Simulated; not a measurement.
# Zr3AlN: what a guessed cell relaxes into, part 2 of 2

Where does this trial cell of Zr3AlN go when cell and atoms are let free?

DFT PBE, scalar-relativistic, plane waves, PAW. The steps go on from the part before.

## Step 4: Coarse relaxation, continued

The end of the coarse run is made exact in the group found at a tolerance of 0.06 Å and reduced to its primitive cell.

input.yaml

```yaml
crystal:
  lattice:
    - [5.5491358546, 0.0, 0.0]
    - [-2.7745679273, 4.8056926191, 0.0]
    - [0.0, 0.0, 3.5176827322]
  atoms:
    - { symbol: Zr, position: [0.5, 0.0, 0.0] }
    - { symbol: Zr, position: [0.0, 0.5, 0.0] }
    - { symbol: Zr, position: [0.5, 0.5, 0.0] }
    - { symbol: Al, position: [0.0, 0.0, 0.5] }
    - { symbol: "N", position: [0.0, 0.0, 0.0] }
basis:
  ecutwfc: 420
kpoints:
  mp_grid: { grid: [6, 6, 6] }
hamiltonian:
  xc: pbe
scf:
  occupations: { method: gaussian, width: 0.1 }
  lower_state_search: "off"
output:
  forces: true
  stress: true
  eigenvalues: true
relax:
  adjacent_minimum: "off"
  f_tol: 0.04
  max_steps: 70
  cell: { stress_tol: 0.4 }
```

Run with:

```sh
dft run input.yaml --threads 1 --pin off --max-ram 2560MiB --backend cpu --events-out ev --progress --plain --runs-dir out
```

Log (excerpt; [...] marks lines left out):

```text
Warning: RAYON_NUM_THREADS=1 ignored (pool sized by the plan → 1); use --threads N
[...]
Pseudopotentials: kind: paw
Pseudopotential: Zr, paw, valence charge 12, recommended cutoff 420 eV (normal), Zr.paw
Pseudopotential: Al, paw, valence charge 3, recommended cutoff 420 eV (normal), Al.paw
Pseudopotential: N, paw, valence charge 5, recommended cutoff 420 eV (normal), N.paw
Functional definition: PBE
[...]
Crystal: 5 atoms, lattice volume = 93.808 Å³
Basis set: ecut = 420 eV, 1799 PW (Γ), exchange–correlation on 80×80×48 points (8 copies of the dense FFT grid, shifted against one another)
Bands: 27, of which v1, the nominal top of the filled ones, is band 22 counted from 1 (21 counted from 0)
Symmetry: 24 space group operations
Space group: P6/mmm (ITA 191), of the structure as read, at distance tolerance 4.5e-5 Å
k-points: 28 of 216
[...]
  atom   5  N     -0.00000000    -0.00000000     0.00000000
[...]
--- Stress (GPa, compression-positive) ---
       -0.015044       0.000000       0.000000
       -0.000000      -0.015044       0.000000
        0.000000       0.000000       0.136505
  P = ⅓ Tr σ = 0.0355 GPa (0.355 kbar)
--- Band table (eV; the first three rows and the last of 28) ---
[... band rows left out ...]
[...]
--- Relaxed structure (3 steps of the walk, 3 accepted, 1 SCFs on fresh bases) ---
  F+E_penalty+E_count = -13472.43363049 eV   max|allowed force component| = 4.260e-30 eV/Å   (the final SCF, on the basis selected at the relaxed cell)
  cell:  # Å, volume = 94.2638 Å³
    - [5.560345965941689, 0.0, 0.0]
    - [-2.7801729829708446, 4.815400860335826, 0.0]
    - [0.0, 0.0, 3.520551411600036]
  atoms:
    - { symbol: Zr, position: [0.5, -2.0653757158122626e-35, 0.0] }
    - { symbol: Zr, position: [0.0, 0.5, 0.0] }
    - { symbol: Zr, position: [0.5, 0.5, 0.0] }
    - { symbol: Al, position: [3.4654537215300765e-36, 6.533224851432426e-36, 0.49999999999999994] }
    - { symbol: N, position: [2.6940931720489557e-36, 1.2221096327519762e-35, 0.0] }
```

It took 13 s on 1 thread of Intel Xeon Platinum 8488C (Sapphire Rapids), shared host; peak memory 0.45 GiB.

Step by step:

```csv
step,energy from step 1 (eV/cell),largest force component (eV/Å),pressure (GPa),volume (Å³)
1,0.0000,0.0000,0.50,93.81
2,0.0005,0.0000,-0.34,94.66
3,-0.0004,0.0000,0.03,94.26
4,-0.0007,0.0000,0.04,94.26
```

Step 1 is the start. Step 4 repeats the geometry before it on a plane-wave basis chosen anew for that cell, so its energy need not be comparable with the rows above.

|  | before | after | change |
| --- | --- | --- | --- |
| a (Å) | 5.549 | 5.560 | +0.2 % |
| b (Å) | 5.549 | 5.560 | +0.2 % |
| c (Å) | 3.518 | 3.521 | +0.1 % |
| volume (Å³/atom) | 18.76 | 18.85 | +0.5 % |
| shortest distance (Å) | 1.759 | 1.760 | +0.1 % |
| space group (0.01 Å) | P6/mmm | P6/mmm | same |

The run keeps the 24 symmetry operations of the start, so it could not have lowered the symmetry.

## Step 5: Spin check on a coarse mesh

input.yaml

```yaml
crystal:
  lattice:
    - [5.5603459659, 0.0, 0.0]
    - [-2.780172983, 4.8154008603, 0.0]
    - [0.0, 0.0, 3.5205514116]
  atoms:
    - { symbol: Zr, position: [0.5, 0.0, 0.0], spin: 1.0 }
    - { symbol: Zr, position: [0.0, 0.5, 0.0], spin: 1.0 }
    - { symbol: Zr, position: [0.5, 0.5, 0.0], spin: 1.0 }
    - { symbol: Al, position: [0.0, 0.0, 0.5] }
    - { symbol: "N", position: [0.0, 0.0, 0.0] }
basis:
  ecutwfc: 420
kpoints:
  mp_grid: { grid: [6, 6, 6] }
hamiltonian:
  xc: pbe
scf:
  occupations: { method: gaussian, width: 0.1 }
  lower_state_search: "off"
output:
  forces: true
  stress: true
  eigenvalues: true
  populations: true
magnetization:
  spin_polarized: true
```

Run with:

```sh
dft run input.yaml --threads 1 --pin off --max-ram 2560MiB --backend cpu --events-out ev --progress --plain --runs-dir out
```

Log (excerpt; [...] marks lines left out):

```text
[...]
SCF converged after 15 iterations
Magnetization: 0.0000 μB (22.0000 up, 22.0000 down)
Absolute magnetization: 0.0000 μB (∫|ρ↑−ρ↓|, with the PAW one-centre terms)
Spin contamination: 0.0000 ħ² per cell (⟨S²⟩ above its minimum at these occupations)
Per-site moments (μB) at R_I (Å): [(6.867691227088031e-7, 1.146821355466908), (6.867691226723993e-7, 1.146821355466908), (6.867691226695041e-7, 1.146821355466908), (7.97907899663538e-8, 0.7261137286425), (-7.330827548933316e-7, 0.7261137286425)]
Free energy (F): -13472.433630 eV
[...]
E sigma→0 (E₀):  -13472.424396 eV
Entropy (-TS):   -0.018469 eV (-3.694 meV/atom)
Fermi energy:    12.118185 eV
[...]
--- Forces (eV/Å), atoms counted from 1 ---
  atom   1  Zr     0.00000000     0.00000000     0.00000000
  atom   2  Zr    -0.00000000     0.00000000     0.00000000
  atom   3  Zr     0.00000000     0.00000000     0.00000000
  atom   4  Al     0.00000000    -0.00000000     0.00000000
  atom   5  N      0.00000000     0.00000000     0.00000000
[...]
--- Stress (GPa, compression-positive) ---
       -0.015027       0.000000       0.000000
        0.000000      -0.015027       0.000000
        0.000000       0.000000       0.136589
  P = ⅓ Tr σ = 0.0355 GPa (0.355 kbar)
--- Band table (eV; the first three rows and the last of 56) ---
[...]
--- Löwdin populations: 5 sites ---
  site symbol       q [e]    m [muB]
     0     Zr     11.7102     0.0000
     1     Zr     11.7102     0.0000
     2     Zr     11.7102     0.0000
     3     Al      2.7064     0.0000
     4      N      5.9034    -0.0000
  spilling = 0.005898 (of n_electrons = 44.000000)
```

It took 12 s on 1 thread of Intel Xeon Platinum 8488C (Sapphire Rapids), shared host; peak memory 0.49 GiB.

By site:

```
atom  Löwdin electrons
 Zr1             11.71
 Zr2             11.71
 Zr3             11.71
 Al4              2.71
  N5              5.90
```

The Löwdin counts miss 0.26 of the 44 electrons, which the atomic orbitals do not span, so they are no charges.

The same cell is solved with trial moments on Zr. The largest site moment that stays is 0.00 μB and the cell's total 0.00 μB. The workflow keeps spin only above 0.25 μB on a site, so the next run goes without spin.

## Step 6: Final relaxation

The end of the coarse run is made exact in the group found at a tolerance of 0.06 Å and reduced to its primitive cell.

input.yaml

```yaml
crystal:
  lattice:
    - [5.5603459659, 0.0, 0.0]
    - [-2.780172983, 4.8154008603, 0.0]
    - [0.0, 0.0, 3.5205514116]
  atoms:
    - { symbol: Zr, position: [0.5, 0.0, 0.0] }
    - { symbol: Zr, position: [0.0, 0.5, 0.0] }
    - { symbol: Zr, position: [0.5, 0.5, 0.0] }
    - { symbol: Al, position: [0.0, 0.0, 0.5] }
    - { symbol: "N", position: [0.0, 0.0, 0.0] }
basis:
  ecutwfc: 420
kpoints:
  mp_grid: { grid: [12, 12, 10] }
hamiltonian:
  xc: pbe
scf:
  occupations: { method: gaussian, width: 0.1 }
output:
  forces: true
  stress: true
  eigenvalues: true
  write_density: true
  write_potential: true
  elf: true
  volumetric_format: npy
relax:
  adjacent_minimum: "off"
  f_tol: 0.01
  max_steps: 80
  cell: { stress_tol: 0.05 }
```

Run with:

```sh
dft run input.yaml --threads 1 --pin off --max-ram 2560MiB --backend cpu --events-out ev --progress --plain --runs-dir out
```

Log (excerpt; [...] marks lines left out):

```text
Warning: RAYON_NUM_THREADS=1 ignored (pool sized by the plan → 1); use --threads N
[...]
[... 5 set-up lines as earlier in the session ...]
[...]
Crystal: 5 atoms, lattice volume = 94.264 Å³
Basis set: ecut = 420 eV, 1799 PW (Γ), exchange–correlation on 80×80×48 points (8 copies of the dense FFT grid, shifted against one another)
Bands: 27, of which v1, the nominal top of the filled ones, is band 22 counted from 1 (21 counted from 0)
[... 1 set-up line as earlier in the session ...]
Space group: P6/mmm (ITA 191), of the structure as read, at distance tolerance 4.6e-5 Å
k-points: 114 of 1440
[...]
       -0.008328       0.000000      -0.000000
        0.000000      -0.008328       0.000000
       -0.000000       0.000000       0.038792
  P = ⅓ Tr σ = 0.0074 GPa (0.074 kbar)
--- Band table (eV; the first three rows and the last of 114) ---
[... band rows left out ...]
[...]
--- Relaxed structure (3 steps of the walk, 2 accepted, 1 SCFs on fresh bases) ---
  F+E_penalty+E_count = -13472.45914234 eV   max|allowed force component| = 3.450e-29 eV/Å   (the final SCF, on the basis selected at the relaxed cell)
  cell:  # Å, volume = 93.9543 Å³
    - [5.551293573097616, 2.8820548749951476e-11, 0.0]
    - [-2.775646786573767, 4.807561258153411, 0.0]
    - [0.0, 0.0, 3.520446862654524]
  atoms:
    - { symbol: Zr, position: [0.5, 4.0389678347315804e-28, 0.0] }
    - { symbol: Zr, position: [5.551115123125783e-17, 0.5000000000000001, 0.0] }
    - { symbol: Zr, position: [0.5000000000000001, 0.5000000000000002, 0.0] }
    - { symbol: Al, position: [2.0924315527039895e-38, 5.988866882912769e-38, 0.5000000000000001] }
    - { symbol: N, position: [2.2551725006105438e-38, 6.314348778722952e-38, 0.0] }
```

It took 52 s on 1 thread of Intel Xeon Platinum 8488C (Sapphire Rapids), shared host; peak memory 0.6 GiB.

Relaxation path:

| step | energy from step 1 (eV/cell) | largest force component (eV/Å) | pressure (GPa) | volume (Å³) |
| --- | --- | --- | --- | --- |
| 1 | 0.0000 | 0.0000 | -0.29 | 94.26 |
| 2 | -0.0004 | 0.0000 | 0.33 | 93.63 |
| 3 | -0.0006 | 0.0000 | 0.01 | 93.95 |
| 4 | -0.0004 | 0.0000 | 0.01 | 93.95 |

Step 1 is the start. Step 4 repeats the geometry before it on a plane-wave basis chosen anew for that cell, so its energy need not be comparable with the rows above. Step 2 was tried and not accepted.

|  | before | after | change |
| --- | --- | --- | --- |
| a (Å) | 5.560 | 5.551 | -0.2 % |
| b (Å) | 5.560 | 5.551 | -0.2 % |
| c (Å) | 3.521 | 3.520 | 0.0 % |
| volume (Å³/atom) | 18.85 | 18.79 | -0.3 % |
| shortest distance (Å) | 1.760 | 1.760 | 0.0 % |
| space group (0.01 Å) | P6/mmm | P6/mmm | same |

Forces and stress were held to the start's 24 operations: a distortion of lower symmetry was not tested.

Density in a lattice plane of the grid's cell (edges 5.55 and 3.52 Å, at 0.000 of the third edge), which holds Zr and Al and N.

Values in e/Å³, 8 rows by 12 columns:
```
3.13 1.52 0.37 0.15 0.52 2.73 3.93 2.73 0.52 0.15 0.37 1.52
0.88 0.56 0.23 0.13 0.20 0.63 1.11 0.63 0.20 0.13 0.23 0.56
0.15 0.17 0.17 0.13 0.13 0.15 0.17 0.15 0.13 0.13 0.17 0.17
0.06 0.08 0.16 0.14 0.12 0.11 0.11 0.11 0.12 0.14 0.16 0.08
0.15 0.17 0.17 0.13 0.13 0.15 0.17 0.15 0.13 0.13 0.17 0.17
0.88 0.56 0.23 0.13 0.20 0.63 1.11 0.63 0.20 0.13 0.23 0.56
3.13 1.52 0.37 0.15 0.52 2.73 3.93 2.73 0.52 0.15 0.37 1.52
3.55 2.33 0.49 0.17 0.84 3.76 2.72 3.76 0.84 0.17 0.49 2.33
```
Columns run along the first of these edges and rows up along the second, over one cell in 12 and 8 even steps from the bottom left corner. Atoms in the plane (fractional): Zr at (0.50, 0.00), Al at (0.00, 0.50), N at (0.00, 0.00).

ELF in the same plane.

Ten even steps from '0' (0.00) to '9' (0.90):
```
568863103786468730136886
999853102589998520135899
998642211246664211224689
333333332111111123333333
000145654321112345654100
000146766532223566764100
000145654321112345654100
333333332111111123333333
998642211246664211224689
999853102589998520135899
568863103786468730136886
027874114872027841147872
```
Columns run along the first of these edges and rows up along the second, over one cell in 24 and 12 even steps from the bottom left corner. Atoms in the plane (fractional): Zr at (0.50, 0.00), Al at (0.00, 0.50), N at (0.00, 0.00).

Both are smooth fields of the valence electrons: close to the nuclei they are not physical.

Maxima of ELF outside the ion cores: 0.90 on the N–Al line, 0.6 Å from N; 0.67 between the atoms, 1.7 Å from Al; 0.67 beside Al, off the lines to its neighbours, 1.5 Å from Al.

## Step 7: Changing settings: ecutwfc 200 eV

input.yaml

```yaml
crystal:
  lattice:
    - [5.5512935731, 0.0, 0.0]
    - [-2.7756467866, 4.8075612582, 0.0]
    - [0.0, 0.0, 3.5204468627]
  atoms:
    - { symbol: Zr, position: [0.5, 0.0, 0.0] }
    - { symbol: Zr, position: [0.0, 0.5, 0.0] }
    - { symbol: Zr, position: [0.5, 0.5, 0.0] }
    - { symbol: Al, position: [0.0, 0.0, 0.5] }
    - { symbol: "N", position: [0.0, 0.0, 0.0] }
basis:
  ecutwfc: "200 eV"
kpoints:
  mp_grid: { grid: [12, 12, 10] }
hamiltonian:
  xc: pbe
scf:
  occupations: { method: gaussian, width: 0.1 }
output:
  forces: true
  eigenvalues: true
  stress: true
```

Run with:

```sh
dft run input.yaml --threads 1 --pin off --max-ram 2560MiB --backend cpu --events-out ev --progress --plain --runs-dir out
```

Log (excerpt; [...] marks lines left out):

```text
Warning: basis.ecutwfc = 200 eV is below the records' recommended 420 eV, and the density's cutoff is lower with it unless basis.ecutrho_ratio is high enough to keep the records' density cutoff: compare with a run at a higher cutoff
Warning: RAYON_NUM_THREADS=1 ignored (pool sized by the plan → 1); use --threads N
[...]
[... 5 set-up lines as earlier in the session ...]
[...]
Crystal: 5 atoms, lattice volume = 93.954 Å³
Basis set: ecut = 200 eV, 609 PW (Γ), exchange–correlation on 54×54×36 points (8 copies of the dense FFT grid, shifted against one another)
Bands: 27, of which v1, the nominal top of the filled ones, is band 22 counted from 1 (21 counted from 0)
[... 2 set-up lines as earlier in the session ...]
k-points: 114 of 1440
[...]
SCF iter   1: F=—  HF=-13465.207755 eV  |F-HF|=—  |Δ(HF+E_count)|=         —  Δρ=4.23e-2  dr2=7.17e-1  ethr=1.77e-3  ⟨swp⟩=4.6  Hψ=13055  notcnv=0
[...]
SCF iter   7: F=-13465.001222 eV  HF=-13465.001222 eV  |F-HF|=1.64e-8  |Δ(HF+E_count)|=   3.97e-8  Δρ=5.03e-6  dr2=3.51e-8  ethr=2.27e-10  ⟨swp⟩=6.5  Hψ=11649  notcnv=0
[...]
SCF converged after 7 iterations
Free energy (F): -13465.001222 eV
[...]
E sigma→0 (E₀):  -13464.994122 eV
Entropy (-TS):   -0.014202 eV (-2.840 meV/atom)
Fermi energy:    12.344218 eV
[...]
--- Forces (eV/Å), atoms counted from 1 ---
  atom   1  Zr    -0.00000000     0.00000000     0.00000000
  atom   2  Zr     0.00000000     0.00000000     0.00000000
  atom   3  Zr    -0.00000000     0.00000000     0.00000000
  atom   4  Al     0.00000000     0.00000000     0.00000000
  atom   5  N      0.00000000     0.00000000     0.00000000
[...]
--- Stress (GPa, compression-positive) ---
        6.808172       0.000000       0.000000
        0.000000       6.808172       0.000000
        0.000000       0.000000       2.380737
  P = ⅓ Tr σ = 5.3324 GPa (53.324 kbar)
--- Band table (eV; the first three rows and the last of 114) ---
[... band rows left out ...]
[...]
```

Wall time 5.6 s (1 thread of Intel Xeon Platinum 8488C (Sapphire Rapids), shared host); peak memory 0.43 GiB.

| run | ending | energy change | pressure (GPa) | gap (eV) | force (eV/Å) | cycles | time |
| --- | --- | --- | --- | --- | --- | --- | --- |
| step 6 | converged | 0 | 0.0 | 0.00 | 0.00 | - | 52 s |
| variant | converged | +1.49 eV/atom | 5.3 | 0.00 | 0.00 | 7 | 5.6 s |

Changing the cutoff moves the energy by +1.49 eV/atom, and the pressure goes from 0.0 to 5.3 GPa. The lower cutoff gives the higher energy: the smaller basis describes the state less well. The log warns that the cutoff is under what these potentials recommend, so the shift is basis error. These settings are too coarse to quote as the system's properties.

## Step 8: Summary of results

The summary covers parts 1 to 2. Changes of volume or cell count from the first structure of part 1.

| quantity | value |
| --- | --- |
| symmetry at the end (tolerance 0.05 Å) | space group P6/mmm (No. 191) |
| conventional cell | a = 5.551 Å, b = 5.551 Å, c = 3.520 Å, α = 90.00°, β = 90.00°, γ = 120.00° |
| volume | 18.79 Å³/atom |
| energy over the elements (uncorrected; H, N, O, F and Cl as molecules) | +0.11 eV/atom |
| gap on the mesh | none (metal) |

What this shows: The symmetry goes from space group P-62m (No. 189) to space group P6/mmm (No. 191), and the volume per atom shrinks by 0.9 % from the first guess. With a positive formation energy it can't be a ground state. No finished test with a distortion of lower symmetry is shown, so the end may be a saddle point. Other magnetic orders were not searched.
